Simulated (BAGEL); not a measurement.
# [B2H2F2]− (SMILES [BH2-]B(F)F) at UHF/x2c-SVPall (DKH2, density fitting with svp-jkfit)

Aim: the vertical doublet–quartet gap of [B2H2F2]− at UHF/x2c-SVPall (DKH2, density fitting with svp-jkfit), from 2 runs. 

The calculation is run with BAGEL 1.2.2.

2 further runs of the same task are left out: 1 that didn't finish, 1 set aside as unsound or not needed.

### Step 1. Starting point

[B2H2F2]− has 6 atoms, charge -1, and is taken as a doublet. SMILES: `[BH2-]B(F)F`. The coordinates come from a GFN2-xTB relaxation.

Bond lengths: B1–B2 1.572 Å, B2–F3 1.417 Å, B2–F4 1.416 Å, B1–H5 1.209 Å, B1–H6 1.208 Å. Angles: B1–B2–F3 127.4°, B1–B2–F4 127.5°, F3–B2–F4 105.1°, B2–B1–H5 123.6°, B2–B1–H6 123.6°, H5–B1–H6 112.7°.

### Step 2. A single-point energy at UHF/x2c-SVPall (DKH2, density fitting with svp-jkfit)

input.json reads:

```json
{ "bagel": [

{
  "title": "molecule",
  "basis": "x2c-svpall.json",
  "df_basis": "svp-jkfit",
  "dkh": true,
  "geometry": [
    { "atom": "B", "xyz": [    -0.61998135,     1.42209450,    -0.41696807 ] },
    { "atom": "B", "xyz": [     0.52846191,    -1.20723264,     0.35356776 ] },
    { "atom": "F", "xyz": [    -0.09805789,    -3.61209810,    -0.64403756 ] },
    { "atom": "F", "xyz": [     2.40528121,    -1.68591916,     2.20043489 ] },
    { "atom": "H", "xyz": [    -2.22921542,     1.67936181,    -2.01730154 ] },
    { "atom": "H", "xyz": [     0.01351154,     3.40379359,     0.52430451 ] }
  ]
},

{
  "title": "uhf",
  "charge": -1,
  "nopen": 1
},

{
  "title": "print",
  "file": "orbitals.molden",
  "orbitals": true
}

]}
```

The basis set x2c-SVPall is read from a file made from the Basis Set Exchange's data (not shown).

Started as:

```sh
BAGEL_NUM_THREADS=1 BAGEL input.json > input.out
```

The log of the run:

```text
* using 1 threads per process

  ===============================================================
  ===============================================================

  *** Geometry ***

  { "atom" : "B", "xyz" : [     -0.619981,      1.422095,     -0.416968 ] },
  { "atom" : "B", "xyz" : [      0.528462,     -1.207233,      0.353568 ] },
  { "atom" : "F", "xyz" : [     -0.098058,     -3.612098,     -0.644038 ] },
  { "atom" : "F", "xyz" : [      2.405281,     -1.685919,      2.200435 ] },
  { "atom" : "H", "xyz" : [     -2.229215,      1.679362,     -2.017302 ] },
  { "atom" : "H", "xyz" : [      0.013512,      3.403794,      0.524305 ] },

  Number of auxiliary basis functions:      340

  Since a DF basis is specified, we compute 2- and 3-index integrals:
    o Being stored without compression. Storage requirement is 0.012 GB

  Number of basis functions:       66
  Number of electrons      :       30

    * METHOD: MOLECULE                             0.09

  *** Open-shell HF ***

  === Nuclear Repulsion ===
    91.2485026729

      * DIIS with orbital gradients will be used.

  === UHF iteration (x2c-svpall.json) ===
      0       -249.27363672          0.04545371           0.03
      1       -249.42567982          0.02711881           0.03
      2       -249.46307281          0.01586057           0.03
      3       -249.48302737          0.00098427           0.03
      4       -249.48321880          0.00022763           0.03
      5       -249.48323473          0.00005583           0.03
      6       -249.48323876          0.00001258           0.03
      7       -249.48323924          0.00000577           0.03
      8       -249.48323940          0.00000168           0.03
      9       -249.48323941          0.00000083           0.03
     10       -249.48323941          0.00000024           0.03
     11       -249.48323941          0.00000007           0.03
     12       -249.48323941          0.00000003           0.03
     13       -249.48323941          0.00000001           0.03
     14       -249.48323941          0.00000001           0.03
    * SCF iteration converged.

    * S^2 (UHF) is 0.7564

    * Permanent dipole moment:
           (   -0.534317,     1.220385,    -0.358706) a.u.

    * METHOD: UHF                                  0.51

    * METHOD: PRINT                                0.00

  ===============================================================
```

Run time: 0.9 s. Hardware: 1 thread of Intel Xeon 6975P-C (Granite Rapids), shared host.

### Step 3. The quartet at the same level

hf.json reads:

```json
{ "bagel": [

{
  "title": "molecule",
  "basis": "x2c-svpall.json",
  "df_basis": "svp-jkfit",
  "dkh": true,
  "geometry": [
    { "atom": "B", "xyz": [    -0.61998135,     1.42209450,    -0.41696807 ] },
    { "atom": "B", "xyz": [     0.52846191,    -1.20723264,     0.35356776 ] },
    { "atom": "F", "xyz": [    -0.09805789,    -3.61209810,    -0.64403756 ] },
    { "atom": "F", "xyz": [     2.40528121,    -1.68591916,     2.20043489 ] },
    { "atom": "H", "xyz": [    -2.22921542,     1.67936181,    -2.01730154 ] },
    { "atom": "H", "xyz": [     0.01351154,     3.40379359,     0.52430451 ] }
  ]
},

{
  "title": "uhf",
  "charge": -1,
  "nopen": 3
},

{
  "title": "print",
  "file": "orbitals.molden",
  "orbitals": true
}

]}
```

The basis set x2c-SVPall is read from a file made from the Basis Set Exchange's data (not shown).

Started as:

```sh
BAGEL_NUM_THREADS=1 BAGEL hf.json > hf.out
```

The log of the run:

```text
* using 1 threads per process

  ===============================================================
  ===============================================================

  *** Geometry ***

  { "atom" : "B", "xyz" : [     -0.619981,      1.422095,     -0.416968 ] },
  { "atom" : "B", "xyz" : [      0.528462,     -1.207233,      0.353568 ] },
  { "atom" : "F", "xyz" : [     -0.098058,     -3.612098,     -0.644038 ] },
  { "atom" : "F", "xyz" : [      2.405281,     -1.685919,      2.200435 ] },
  { "atom" : "H", "xyz" : [     -2.229215,      1.679362,     -2.017302 ] },
  { "atom" : "H", "xyz" : [      0.013512,      3.403794,      0.524305 ] },

  Number of auxiliary basis functions:      340

  Since a DF basis is specified, we compute 2- and 3-index integrals:
    o Being stored without compression. Storage requirement is 0.012 GB

  Number of basis functions:       66
  Number of electrons      :       30

    * METHOD: MOLECULE                             0.09

  *** Open-shell HF ***

  === Nuclear Repulsion ===
    91.2485026729

      * DIIS with orbital gradients will be used.

  === UHF iteration (x2c-svpall.json) ===
      0       -248.89543043          0.04585327           0.03
      1       -249.07614594          0.02734359           0.03
      2       -249.11847216          0.01581832           0.03
      3       -249.13931715          0.00116896           0.03
      4       -249.13981352          0.00033995           0.03
      5       -249.13988017          0.00010540           0.03
      6       -249.13989718          0.00003077           0.03
      7       -249.13989871          0.00002159           0.03
      8       -249.13989942          0.00001983           0.03
      9       -249.13989953          0.00002032           0.03
[... 66 lines of this table left out ...]
     76       -249.13989910          0.00000002           0.03
     77       -249.13989910          0.00000001           0.03
     78       -249.13989910          0.00000001           0.03
     79       -249.13989910          0.00000001           0.03
    * SCF iteration converged.

    * S^2 (UHF) is 3.7760

    * Permanent dipole moment:
           (    0.321728,    -0.721292,     0.203986) a.u.

    * METHOD: UHF                                  2.41

    * METHOD: PRINT                                0.00

  ===============================================================
```

It took 2.8 s on 1 thread of Intel Xeon 6975P-C (Granite Rapids), shared host.

### Step 4. What came out

Level: UHF/x2c-SVPall (DKH2, density fitting with svp-jkfit).

| quantity | value |
| --- | --- |
| doublet: total energy | -249.48324 Eh |
| doublet: ⟨S²⟩ | 0.756 |
| quartet: total energy | -249.13990 Eh |
| quartet: ⟨S²⟩ | 3.776 |
| vertical energy of the quartet above the doublet | 9.343 eV |

**Reading.** At this shape the quartet lies 9.34 eV (215 kcal/mol) above the doublet. For an anion a state so high probably lies above electron detachment.
